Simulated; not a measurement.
**PaCl2 (fluorite): the equilibrium volume**

At what volume is PaCl2 (fluorite) free of pressure? This structure was made by substitution into a known type, so it needn't be the compound's stable form.

Method: DFT PBE, scalar-relativistic, plane waves, PAW.

## Step 1: The structure to begin with

Symmetry: Fm-3m, No. 225, cubic system. Conventional cell: a = 7.109 Å, b = 7.109 Å, c = 7.109 Å, α = 90.00°, β = 90.00°, γ = 90.00°. Around Pa (site symmetry m-3m) lie 8 Cl at 3.08 Å. Around Cl (site symmetry -43m) lie 4 Pa at 3.08 Å.

Structure file:

```cif
data_structure
_symmetry_space_group_name_H-M 'Fm-3m'
_symmetry_Int_Tables_number 225
_cell_length_a 7.1094
_cell_length_b 7.1094
_cell_length_c 7.1094
_cell_angle_alpha 90.000
_cell_angle_beta 90.000
_cell_angle_gamma 90.000
_cell_volume 359.34
loop_
_atom_site_label
_atom_site_type_symbol
_atom_site_symmetry_multiplicity
_atom_site_Wyckoff_symbol
_atom_site_fract_x
_atom_site_fract_y
_atom_site_fract_z
_atom_site_occupancy
Pa1 Pa 4 a 0.00000 0.00000 0.00000 1
Cl1 Cl 8 c 0.25000 0.75000 0.75000 1
```

Starting moments: Pa 2.00 μB.

## Step 2: At the starting volume

input.yaml reads:

```yaml
crystal:
  lattice:
    - [0.0, 3.5547214833, 3.5547214833]
    - [3.5547214833, 0.0, 3.5547214833]
    - [3.5547214833, 3.5547214833, 0.0]
  atoms:
    - { symbol: Pa, position: [0.0, 0.0, 0.0], spin: 2.0 }
    - { symbol: Cl, position: [0.25, 0.25, 0.25] }
    - { symbol: Cl, position: [0.75, 0.75, 0.75] }
basis:
  ecutwfc: 420
  ecutrho_ratio: 4
kpoints:
  mp_grid: { grid: [10, 10, 10] }
hamiltonian:
  xc: pbe
scf:
  occupations: { method: gaussian, width: 0.05 }
output:
  forces: true
  stress: true
  eigenvalues: true
  populations: true
magnetization:
  spin_polarized: true
```

What it wrote, shortened:

```text
Warning: RAYON_NUM_THREADS=2 ignored (pool sized by the plan → 2); use --threads N
Pa: projections on atomic orbitals take those of the free atom [Xe 4f14 5d10] 5f2 6s2 6p6 6d1 7s2, of charge +0.00 (hamiltonian.pseudopotentials.projection_atoms); the dataset's partial waves leave at most 6.5e-5 of an orbital's norm unspanned inside its sphere
band count auto-derived: 23 (N_el = 27.0; filled up to band 14; 19 by the electrons, moments and atoms)
[...]
Pseudopotentials: kind: paw
Pseudopotential: Pa, paw, valence charge 13, recommended cutoff 420 eV (normal), Pa.paw
Pseudopotential: Cl, paw, valence charge 7, recommended cutoff 420 eV (normal), Cl.paw
Functional definition: PBE
[...]
Crystal: 3 atoms, lattice volume = 89.835 Å³
Basis set: ecut = 420 eV, 1807 PW (Γ), exchange–correlation on 72×72×72 points (8 copies of the dense FFT grid, shifted against one another)
Bands: 23, of which v1, the nominal top of the filled ones, is band 14 counted from 1 (13 counted from 0)
Symmetry: 48 space group operations
Space group: Fm-3m (ITA 225), of the structure as read, at distance tolerance 4.5e-5 Å
Magnetic group: BNS 225.116 (UNI 1618), of the structure as read, at distance tolerance 4.5e-5 Å
k-points: 47 of 1000
[...]
Starting moments: Σ|m| = 2 μB on 1 of 3 sites
[...]
spin=Collinear: Kerker preconditioning applied to the charge; magnetization (m = ρ↑ − ρ↓) channel mixes plain (no charge-response kernel on spin).
[...]
SCF iter   4: F=-15809.523112 eV  HF=-15809.523113 eV  |F-HF|=3.76e-8  |Δ(HF+E_count)|=   8.85e-8  Δρ=5.55e-6 (↑5.55e-6 ↓2.82e-6)  dr2=5.62e-8  dr2_m=3.59e-9  M=2.998 μB ∫|m|=3.050 μB  ethr=3.70e-10  ⟨swp⟩=1.8  Hψ=13445  notcnv=0
[...]
SCF converged after 2 iterations
Magnetization: 2.9981 μB (14.9991 up, 12.0009 down)
Absolute magnetization: 3.0491 μB (∫|ρ↑−ρ↓|, with the PAW one-centre terms)
Spin contamination: 0.0048 ħ² per cell (⟨S²⟩ above its minimum at these occupations)
Per-site moments (μB) at R_I (Å): [(2.074428819757496, 1.2698726320153917), (0.04316029931895704, 1.2698726320153917), (0.04316029931895711, 1.2698726320153917)]
Free energy (F): -15809.543535 eV
[...]
E sigma→0 (E₀):  -15809.540994 eV
Entropy (-TS):   -0.005082 eV (-1.694 meV/atom)
Fermi energy:    9.510375 eV
[...]
--- Forces (eV/Å), atoms counted from 1 ---
  atom   1  Pa    -0.00000000     0.00000000     0.00000000
  atom   2  Cl    -0.00000000    -0.00000000     0.00000000
  atom   3  Cl     0.00000000     0.00000000    -0.00000000
[...]
--- Stress (GPa, compression-positive) ---
       -5.417400       0.000000       0.000000
        0.000000      -5.417400       0.000000
        0.000000      -0.000000      -5.417400
  P = ⅓ Tr σ = -5.4174 GPa (-54.174 kbar)
--- Band table (eV; the first three rows and the last of 122) ---
[... band rows left out ...]
[...]
--- Löwdin populations: 3 sites ---
  site symbol       q [e]    m [muB]
     0     Pa     12.6111     2.9793
     1     Cl      7.1430    -0.0248
     2     Cl      7.1430    -0.0248
  spilling = 0.003812 (of n_electrons = 27.000000)
```

It took 2.6 min on 2 threads of an Arm CPU, shared host; peak memory 1.1 GiB.

Read off: volume 29.945 Å³/atom, pressure -5.42 GPa, no gap, moments in the atoms' spheres Pa 2.07 μB.

## Step 3: Next volume: 28.864 Å³/atom

input.yaml, as its differences from that of step 2:

```diff
@@ -2,7 +2,7 @@
   lattice:
-    - [0.0, 3.5547214833, 3.5547214833]
-    - [3.5547214833, 0.0, 3.5547214833]
-    - [3.5547214833, 3.5547214833, 0.0]
+    - [0.0, 3.5114015989, 3.5114015989]
+    - [3.5114015989, 0.0, 3.5114015989]
+    - [3.5114015989, 3.5114015989, 0.0]
   atoms:
-    - { symbol: Pa, position: [0.0, 0.0, 0.0], spin: 2.0 }
+    - { symbol: Pa, position: [0.0, 0.0, 0.0], spin: 2.28 }
     - { symbol: Cl, position: [0.25, 0.25, 0.25] }
```

What it wrote, shortened:

```text
Warning: RAYON_NUM_THREADS=2 ignored (pool sized by the plan → 2); use --threads N
Pa: projections on atomic orbitals take those of the free atom [Xe 4f14 5d10] 5f2 6s2 6p6 6d1 7s2, of charge +0.00 (hamiltonian.pseudopotentials.projection_atoms); the dataset's partial waves leave at most 6.5e-5 of an orbital's norm unspanned inside its sphere
band count auto-derived: 23 (N_el = 27.0; filled up to band 14; 19 by the electrons, moments and atoms)
[...]
[... 4 set-up lines as earlier in the session ...]
[...]
Crystal: 3 atoms, lattice volume = 86.591 Å³
Basis set: ecut = 420 eV, 1687 PW (Γ), exchange–correlation on 72×72×72 points (8 copies of the dense FFT grid, shifted against one another)
[...]
Per-site moments (μB) at R_I (Å): [(2.0335774415832435, 1.2543972323588868), (0.04863413604736397, 1.2543972323588872), (0.04863413604736393, 1.2543972323588868)]
Free energy (F): -15809.645271 eV
[...]
E sigma→0 (E₀):  -15809.642768 eV
Entropy (-TS):   -0.005007 eV (-1.669 meV/atom)
Fermi energy:    9.956390 eV
[...]
--- Forces (eV/Å), atoms counted from 1 ---
  atom   1  Pa    -0.00000000     0.00000000    -0.00000000
  atom   2  Cl     0.00000000     0.00000000     0.00000000
  atom   3  Cl     0.00000000    -0.00000000    -0.00000000
[...]
--- Stress (GPa, compression-positive) ---
       -4.591033       0.000000       0.000000
        0.000000      -4.591033      -0.000000
        0.000000       0.000000      -4.591033
  P = ⅓ Tr σ = -4.5910 GPa (-45.910 kbar)
--- Band table (eV; the first three rows and the last of 122) ---
[... band rows left out ...]
[...]
--- Löwdin populations: 3 sites ---
  site symbol       q [e]    m [muB]
     0     Pa     12.6683     2.9728
     1     Cl      7.1106    -0.0246
     2     Cl      7.1106    -0.0246
  spilling = 0.004091 (of n_electrons = 27.000000)
```

Wall time 2.5 min (2 threads of an Arm CPU, shared host); peak memory 1.2 GiB.

Result: volume 28.864 Å³/atom, pressure -4.59 GPa, a metal on this mesh, moments in the atoms' spheres Pa 2.03 μB.

## Step 4: Next volume: 27.420 Å³/atom

input.yaml, as its differences from that of step 3:

```diff
@@ -2,7 +2,7 @@
   lattice:
-    - [0.0, 3.5114015989, 3.5114015989]
-    - [3.5114015989, 0.0, 3.5114015989]
-    - [3.5114015989, 3.5114015989, 0.0]
+    - [0.0, 3.4518748178, 3.4518748178]
+    - [3.4518748178, 0.0, 3.4518748178]
+    - [3.4518748178, 3.4518748178, 0.0]
   atoms:
-    - { symbol: Pa, position: [0.0, 0.0, 0.0], spin: 2.28 }
+    - { symbol: Pa, position: [0.0, 0.0, 0.0], spin: 2.24 }
     - { symbol: Cl, position: [0.25, 0.25, 0.25] }
```

What it wrote, shortened:

```text
Warning: RAYON_NUM_THREADS=2 ignored (pool sized by the plan → 2); use --threads N
Pa: projections on atomic orbitals take those of the free atom [Xe 4f14 5d10] 5f2 6s2 6p6 6d1 7s2, of charge +0.00 (hamiltonian.pseudopotentials.projection_atoms); the dataset's partial waves leave at most 6.5e-5 of an orbital's norm unspanned inside its sphere
band count auto-derived: 23 (N_el = 27.0; filled up to band 14; 19 by the electrons, moments and atoms)
[...]
[... 4 set-up lines as earlier in the session ...]
[...]
Crystal: 3 atoms, lattice volume = 82.261 Å³
Basis set: ecut = 420 eV, 1639 PW (Γ), exchange–correlation on 72×72×72 points (8 copies of the dense FFT grid, shifted against one another)
[...]
Per-site moments (μB) at R_I (Å): [(1.975586278983555, 1.2331321541956644), (0.056377899690716764, 1.2331321541956644), (0.05637789969071687, 1.2331321541956644)]
Free energy (F): -15809.750610 eV
[...]
E sigma→0 (E₀):  -15809.748066 eV
Entropy (-TS):   -0.005087 eV (-1.696 meV/atom)
Fermi energy:    10.605269 eV
[...]
--- Forces (eV/Å), atoms counted from 1 ---
  atom   1  Pa    -0.00000000     0.00000000     0.00000000
  atom   2  Cl     0.00000000     0.00000000     0.00000000
  atom   3  Cl     0.00000000     0.00000000    -0.00000000
[...]
--- Stress (GPa, compression-positive) ---
       -3.108808       0.000000      -0.000000
        0.000000      -3.108808       0.000000
       -0.000000       0.000000      -3.108808
  P = ⅓ Tr σ = -3.1088 GPa (-31.088 kbar)
--- Band table (eV; the first three rows and the last of 122) ---
[... band rows left out ...]
[...]
--- Löwdin populations: 3 sites ---
  site symbol       q [e]    m [muB]
     0     Pa     12.7509     2.9584
     1     Cl      7.0634    -0.0248
     2     Cl      7.0634    -0.0248
  spilling = 0.004527 (of n_electrons = 27.000000)
```

It took 2.7 min on 2 threads of an Arm CPU, shared host; peak memory 1.1 GiB.

Read off: volume 27.420 Å³/atom, pressure -3.11 GPa, metallic, moments in the atoms' spheres Pa 1.98; Cl 0.06 μB.

## Step 5: Next volume: 26.049 Å³/atom

input.yaml, as its differences from that of step 4:

```diff
@@ -2,7 +2,7 @@
   lattice:
-    - [0.0, 3.4518748178, 3.4518748178]
-    - [3.4518748178, 0.0, 3.4518748178]
-    - [3.4518748178, 3.4518748178, 0.0]
+    - [0.0, 3.3933571602, 3.3933571602]
+    - [3.3933571602, 0.0, 3.3933571602]
+    - [3.3933571602, 3.3933571602, 0.0]
   atoms:
-    - { symbol: Pa, position: [0.0, 0.0, 0.0], spin: 2.24 }
+    - { symbol: Pa, position: [0.0, 0.0, 0.0], spin: 2.17 }
     - { symbol: Cl, position: [0.25, 0.25, 0.25] }
```

What it wrote, shortened:

```text
Warning: RAYON_NUM_THREADS=2 ignored (pool sized by the plan → 2); use --threads N
Pa: projections on atomic orbitals take those of the free atom [Xe 4f14 5d10] 5f2 6s2 6p6 6d1 7s2, of charge +0.00 (hamiltonian.pseudopotentials.projection_atoms); the dataset's partial waves leave at most 6.5e-5 of an orbital's norm unspanned inside its sphere
band count auto-derived: 23 (N_el = 27.0; filled up to band 14; 19 by the electrons, moments and atoms)
[...]
[... 4 set-up lines as earlier in the session ...]
[...]
Crystal: 3 atoms, lattice volume = 78.148 Å³
Basis set: ecut = 420 eV, 1471 PW (Γ), exchange–correlation on 72×72×72 points (8 copies of the dense FFT grid, shifted against one another)
[...]
Per-site moments (μB) at R_I (Å): [(1.9120671086359469, 1.2122275707493961), (0.06434302686190504, 1.2122275707493964), (0.064343026861905, 1.2122275707493961)]
Free energy (F): -15809.805643 eV
[...]
E sigma→0 (E₀):  -15809.802812 eV
Entropy (-TS):   -0.005663 eV (-1.888 meV/atom)
Fermi energy:    11.270290 eV
[...]
--- Forces (eV/Å), atoms counted from 1 ---
  atom   1  Pa    -0.00000000     0.00000000    -0.00000000
  atom   2  Cl     0.00000000    -0.00000000     0.00000000
  atom   3  Cl     0.00000000    -0.00000000    -0.00000000
[...]
--- Stress (GPa, compression-positive) ---
       -1.080512       0.000000      -0.000000
        0.000000      -1.080512       0.000000
       -0.000000       0.000000      -1.080512
  P = ⅓ Tr σ = -1.0805 GPa (-10.805 kbar)
--- Band table (eV; the first three rows and the last of 122) ---
[... band rows left out ...]
[...]
--- Löwdin populations: 3 sites ---
  site symbol       q [e]    m [muB]
     0     Pa     12.8366     2.9328
     1     Cl      7.0142    -0.0243
     2     Cl      7.0142    -0.0243
  spilling = 0.005002 (of n_electrons = 27.000000)
```

Run time: 2.3 min. Hardware: 2 threads of an Arm CPU, shared host; peak memory 1.1 GiB.

Result: volume 26.049 Å³/atom, pressure -1.08 GPa, metallic, moments in the atoms' spheres Pa 1.91; Cl 0.06 μB.

## Step 6: Volume 25.453 Å³/atom

input.yaml, as its differences from that of step 5:

```diff
@@ -2,7 +2,7 @@
   lattice:
-    - [0.0, 3.3933571602, 3.3933571602]
-    - [3.3933571602, 0.0, 3.3933571602]
-    - [3.3933571602, 3.3933571602, 0.0]
+    - [0.0, 3.3672707218, 3.3672707218]
+    - [3.3672707218, 0.0, 3.3672707218]
+    - [3.3672707218, 3.3672707218, 0.0]
   atoms:
-    - { symbol: Pa, position: [0.0, 0.0, 0.0], spin: 2.17 }
+    - { symbol: Pa, position: [0.0, 0.0, 0.0], spin: 2.1 }
     - { symbol: Cl, position: [0.25, 0.25, 0.25] }
```

What it wrote, shortened:

```text
Warning: RAYON_NUM_THREADS=2 ignored (pool sized by the plan → 2); use --threads N
Pa: projections on atomic orbitals take those of the free atom [Xe 4f14 5d10] 5f2 6s2 6p6 6d1 7s2, of charge +0.00 (hamiltonian.pseudopotentials.projection_atoms); the dataset's partial waves leave at most 6.5e-5 of an orbital's norm unspanned inside its sphere
band count auto-derived: 23 (N_el = 27.0; filled up to band 14; 19 by the electrons, moments and atoms)
[...]
[... 4 set-up lines as earlier in the session ...]
[...]
Crystal: 3 atoms, lattice volume = 76.360 Å³
Basis set: ecut = 420 eV, 1459 PW (Γ), exchange–correlation on 64×64×64 points (8 copies of the dense FFT grid, shifted against one another)
[...]
Per-site moments (μB) at R_I (Å): [(1.8807901465447134, 1.202908569430575), (0.06734607557910738, 1.202908569430575), (0.06734607557910748, 1.202908569430575)]
Free energy (F): -15809.811879 eV
[...]
E sigma→0 (E₀):  -15809.808798 eV
Entropy (-TS):   -0.006161 eV (-2.054 meV/atom)
Fermi energy:    11.580848 eV
[...]
--- Forces (eV/Å), atoms counted from 1 ---
  atom   1  Pa    -0.00000000     0.00000000    -0.00000000
  atom   2  Cl    -0.00000000    -0.00000000     0.00000000
  atom   3  Cl     0.00000000     0.00000000    -0.00000000
[...]
--- Stress (GPa, compression-positive) ---
       -0.013382       0.000000       0.000000
        0.000000      -0.013382       0.000000
       -0.000000       0.000000      -0.013382
  P = ⅓ Tr σ = -0.0134 GPa (-0.134 kbar)
--- Band table (eV; the first three rows and the last of 122) ---
[... band rows left out ...]
[...]
--- Löwdin populations: 3 sites ---
  site symbol       q [e]    m [muB]
     0     Pa     12.8767     2.9108
     1     Cl      6.9910    -0.0246
     2     Cl      6.9910    -0.0246
  spilling = 0.005236 (of n_electrons = 27.000000)
```

It took 2.1 min on 2 threads of an Arm CPU, shared host; peak memory 1.1 GiB.

Read off: volume 25.453 Å³/atom, pressure -0.01 GPa, a metal on this mesh, moments in the atoms' spheres Pa 1.88; Cl 0.07 μB.

## Step 7: The way to zero pressure

```csv
step,level,mesh,relaxed,volume (Å³/atom),pressure (GPa)
2,PBE,10×10×10,nothing,29.945,-5.42
3,PBE,10×10×10,nothing,28.864,-4.59
4,PBE,10×10×10,nothing,27.420,-3.11
5,PBE,10×10×10,nothing,26.049,-1.08
6,PBE,10×10×10,nothing,25.453,-0.01
```

The cell before and after:

| cell as typed | before | after | change |
| --- | --- | --- | --- |
| a (Å) | 5.027 | 4.762 | -5.3 % |
| b (Å) | 5.027 | 4.762 | -5.3 % |
| c (Å) | 5.027 | 4.762 | -5.3 % |
| volume (Å³/atom) | 29.945 | 25.453 | -15.0 % |
| shortest distance (Å) | 3.078 | 2.916 | -5.3 % |
| space group | Fm-3m | Fm-3m | same |

## Step 8: What came out

```
               quantity                                                                      value
                 volume                                                             25.453 Å³/atom
               pressure                                                                  -0.01 GPa
      conventional cell  a = 6.735 Å, b = 6.735 Å, c = 6.735 Å, α = 90.00°, β = 90.00°, γ = 90.00°
        gap on the mesh                                                               none (metal)
spin moments in spheres                                                        Pa 1.88; Cl 0.07 μB
```

From the first run shown, the volume went from 29.95 to 25.45 Å³/atom (-15.0 %) in 5 runs, where the pressure is zero within 0.01 GPa. No U or exact exchange acts on the open f shell of Pa, so the metal found here may be the functional's error. Spin–orbit coupling is left out, though the cell holds Pa; in elements this heavy it can shift levels and gaps by tenths of an eV.
